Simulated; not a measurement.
# triplet SnH2: levels of theory compared

We compute a comparison of 6 runs (U-wB97M-V/STO-3G, UB3LYP/STO-3G, UPBE0/STO-3G, UCCSDT(Q)/STO-3G, UCCSD(T)/STO-3G, FCI/STO-3G) of triplet SnH2. 

Program for the calculation: unnamed code.

32 further runs of the same task are left out: 2 that didn't finish, 30 set aside as unsound or not needed.

### Step 1. The system as given

SnH2 has 3 atoms, charge 0, and is taken as a triplet. SMILES of the parent species: `[H][Sn][H]`. The shape comes from GFN2-xTB, which is rough for such elements, and wasn't checked as a minimum. That shape belongs to the parent species and isn't relaxed for this state.

Bond lengths: Sn1–H2 1.800 Å, Sn1–H3 1.800 Å. Angles: H2–Sn1–H3 87.0°.

### Step 2. A single-point energy at U-wB97M-V/STO-3G (run 1)

File run.yaml:

```yaml
crystal:
  periodic: [false, false, false]
  atoms:
    - {symbol: Sn, position_ang: [0.005160, -0.008860, -0.870070]}
    - {symbol: H, position_ang: [1.236480, -0.017770, 0.442810]}
    - {symbol: H, position_ang: [-1.241640, 0.026630, 0.427260]}
basis:
  gaussian: {orbitals: STO-3G}
total_charge: 0
magnetization: {spin_polarized: true, initial_magnetization: 2}
hamiltonian: {xc: {name: wB97M-V}}
accuracy: high
```

The run is started by

```console
$ dft run run.yaml --threads 1 --pin off --max-ram 2610MiB --events-out events.jsonl --progress --plain --runs-dir runs
```

What it wrote:

```text
Warning: RAYON_NUM_THREADS=1 ignored (pool sized by the plan → 1); use --threads N
Functional definition: wB97M-V
  name "wB97M-V"
  parameter omega = 0.3/bohr
  parameter cx = 0.15
  parameter cx01 = 1.007
  parameter cx10 = 0.259
  parameter css00 = 0.443
  parameter css04 = -1.437
  parameter css10 = -4.535
  parameter css20 = -3.390
  parameter css43 = 4.278
  parameter cos00 = 1.000
  parameter cos10 = 1.358
  parameter cos20 = 2.924
  parameter cos21 = -8.812
  parameter cos60 = -1.390
  parameter cos61 = 9.142
  parameter b = 6.0
  parameter c = 0.01
  gx(w, u) = 1 - cx + cx01*u + cx10*w
  gss(w, u) = css00 + css04*u^4 + css10*w + css20*w^2 + css43*w^4*u^3
  gos(w, u) = cos00 + cos10*w + (cos20 + cos21*u)*w^2 + (cos60 + cos61*u)*w^6
  exchange = spin_sum(e_x_unif_sr(omega)*gx(b97_w, b97_u_x)) + cx*exact_x_sr(omega) + exact_x_lr(omega)
  correlation = spin_sum(e_c_pw_mod_same_spin*gss(b97_w, b97_u_same))
      + integral(e_c_pw_mod_opposite_spin*gos(b97_w_opposite, b97_u_opposite)) + vv10(b, c)
494 factors; integrals over basis functions are off by at most 5.0e-9 eV
100 factors; integrals over basis functions are off by at most 7.7e-10 eV
mean field evaluation 1: about -162355.8270 eV, gradient 3.8e0 eV
mean field evaluation 2: about -162356.0569 eV, gradient 1.3e0 eV
mean field evaluation 4: about -162356.1054 eV, gradient 2.1e-1 eV
mean field evaluation 8: about -162356.0691 eV, gradient 6.8e-3 eV
mean field evaluation 16: about -162356.0691 eV, gradient 5.9e-7 eV
mean field -162356.06909194 eV, -5966.4754902328 hartree, gradient 1.9e-8 eV, S^2 2.000215; 0 other end points of the search recorded, 0 dependent functions left out
reference -162356.06909411 eV, -5966.4754903125 hartree; 27, 25 occupied and 2, 4 virtual orbitals, 494 factors
Total energy: -162356.06909411 eV, -5966.4754903125 hartree
```

Wall time 20 s (1 thread of Arm Neoverse V1, shared host); peak memory 0.41 GiB.

### Step 3. The energy at UB3LYP/STO-3G (run 2)

File in.yaml:

```yaml
crystal:
  periodic: [false, false, false]
  atoms:
    - {symbol: Sn, position_ang: [0.005160, -0.008860, -0.870070]}
    - {symbol: H, position_ang: [1.236480, -0.017770, 0.442810]}
    - {symbol: H, position_ang: [-1.241640, 0.026630, 0.427260]}
basis:
  gaussian:
    orbitals: STO-3G
accuracy: high
hamiltonian:
  xc: {name: B3LYP}
magnetization:
  spin_polarized: true
  initial_magnetization: 2
```

The run is started by

```console
$ dft run in.yaml --threads 1 --pin off --max-ram 2610MiB --events-out events.jsonl --progress --plain --runs-dir runs
```

What it wrote:

```text
Warning: RAYON_NUM_THREADS=1 ignored (pool sized by the plan → 1); use --threads N
Functional definition: B3LYP
  name "B3LYP"
  parameter a0 = 0.2
  parameter ax = 0.72
  parameter ac = 0.81
  exchange = (1 - a0 - ax)*slater_x + ax*b88_x + a0*exact_x
  correlation = (1 - ac)*vwn_rpa_c + ac*lyp_c
494 factors; integrals over basis functions are off by at most 5.0e-9 eV
mean field evaluation 1: about -162353.2068 eV, gradient 4.6e0 eV
mean field evaluation 2: about -162353.3461 eV, gradient 3.4e0 eV
mean field evaluation 4: about -162353.4927 eV, gradient 1.2e-1 eV
mean field evaluation 8: about -162353.4603 eV, gradient 6.2e-4 eV
mean field evaluation 16: about -162353.4603 eV, gradient 1.0e-8 eV
mean field -162353.46029754 eV, -5966.3796188068 hartree, gradient 1.0e-8 eV, S^2 2.000536; 0 other end points of the search recorded, 0 dependent functions left out
reference -162353.46032191 eV, -5966.3796197023 hartree; 27, 25 occupied and 2, 4 virtual orbitals, 494 factors
Total energy: -162353.46032191 eV, -5966.3796197023 hartree
```

Wall time 2.1 s (1 thread of Arm Neoverse V1, shared host); peak memory 0.13 GiB.

Runs 3 to 5 aren't shown in full; the table further down has their settings and results.

### Step 4. The energy at FCI/STO-3G (run 6)

in.yaml: that of step 3 with these lines changed.

```diff
@@ -9,5 +9,2 @@
     orbitals: STO-3G
-accuracy: high
-hamiltonian:
-  xc: {name: B3LYP}
 magnetization:
@@ -15 +12,5 @@
   initial_magnetization: 2
+accuracy: high
+correlation:
+  method: fci
+  frozen_orbitals: {H: 0, Sn: 18}
```

The run is started by

```console
$ dft run in.yaml --threads 1 --pin off --max-ram 2610MiB --events-out events.jsonl --progress --plain --runs-dir runs
```

What it wrote:

```text
Warning: RAYON_NUM_THREADS=1 ignored (pool sized by the plan → 1); use --threads N
Functional definition: HF
  name "HF"
  exchange = exact_x
  correlation = 0
494 factors; integrals over basis functions are off by at most 5.0e-9 eV
mean field evaluation 1: about -162297.5932 eV, gradient 4.4e0 eV
mean field evaluation 2: about -162297.6097 eV, gradient 4.3e0 eV
mean field evaluation 4: about -162298.0884 eV, gradient 1.0e0 eV
mean field evaluation 8: about -162298.1564 eV, gradient 1.7e-2 eV
mean field -162298.15645260 eV, -5964.3472399915 hartree, gradient 3.2e-8 eV, S^2 2.014809; 0 other end points of the search recorded, 0 dependent functions left out
mean field evaluation 16: about -162298.1072 eV, gradient 5.3e-1 eV
18 core orbitals not correlated: weight in the atoms' cores, before any rotation towards them, 1.000 or more for the frozen orbitals, at most 0.000 for the correlated occupied ones
reference -162298.11386686 eV, -5964.3456749944 hartree; 9, 7 occupied and 2, 4 virtual orbitals, 494 factors
state -162299.33500562 eV, -5964.3905510160 hartree
Total energy: -162299.33500562 eV, -5964.3905510160 hartree
```

It took 0.74 s on 1 thread of Arm Neoverse V1, shared host.

### Step 5. Overview of the runs

```
run             level  frozen core orbitals   energy (Eh)   ⟨S²⟩  wall time
  1  U-wB97M-V/STO-3G                     –  -5966.475490  2.000       20 s
  2     UB3LYP/STO-3G                     –  -5966.379620  2.001      2.1 s
  3      UPBE0/STO-3G                     –  -5966.102661  2.002      2.2 s
  4  UCCSDT(Q)/STO-3G                    18  -5964.390564  2.015      1.1 s
  5   UCCSD(T)/STO-3G                    18  -5964.390394  2.015     0.62 s
  6        FCI/STO-3G                    18  -5964.390551      –     0.74 s
```

### Step 6. Results

```
                                           quantity           value
                                run 6: total energy  -5964.39055 Eh
run 6: correlation energy (18 core orbitals frozen)       -44.9 mEh
```

In words: Against full CI in this basis: UCCSDT(Q) -0.0 mEh; UCCSD(T) +0.2 mEh. Totals of different functionals can't be ranked against each other. In runs 1, 2, 3, 4, 5, 6 the basis is minimal, so the values are rough. In runs 1, 2, 3, 4, 5, 6 relativity is left out where basis or elements ask for it. All runs together took 27 s, the longest 20 s.
